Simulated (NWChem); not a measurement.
System: trans-dichloroethylene (C2H2Cl2); SMILES Cl/C=C/Cl

Computed with NWChem. Pople sets run with spherical d functions. Structure relaxed at the PBE0/def2-SVP level. Ions are spin-unrestricted doublets at the neutral geometry; other ion states weren't tried.

Problem. Order these by “vertical ionisation energy, ΔSCF (eV)”, lowest first: CAM-B3LYP/6-31G*; CAM-B3LYP/STO-3G; CAM-B3LYP/6-311G**.

Solution. CAM-B3LYP/STO-3G (8.87), CAM-B3LYP/6-31G* (9.59), CAM-B3LYP/6-311G** (9.75)
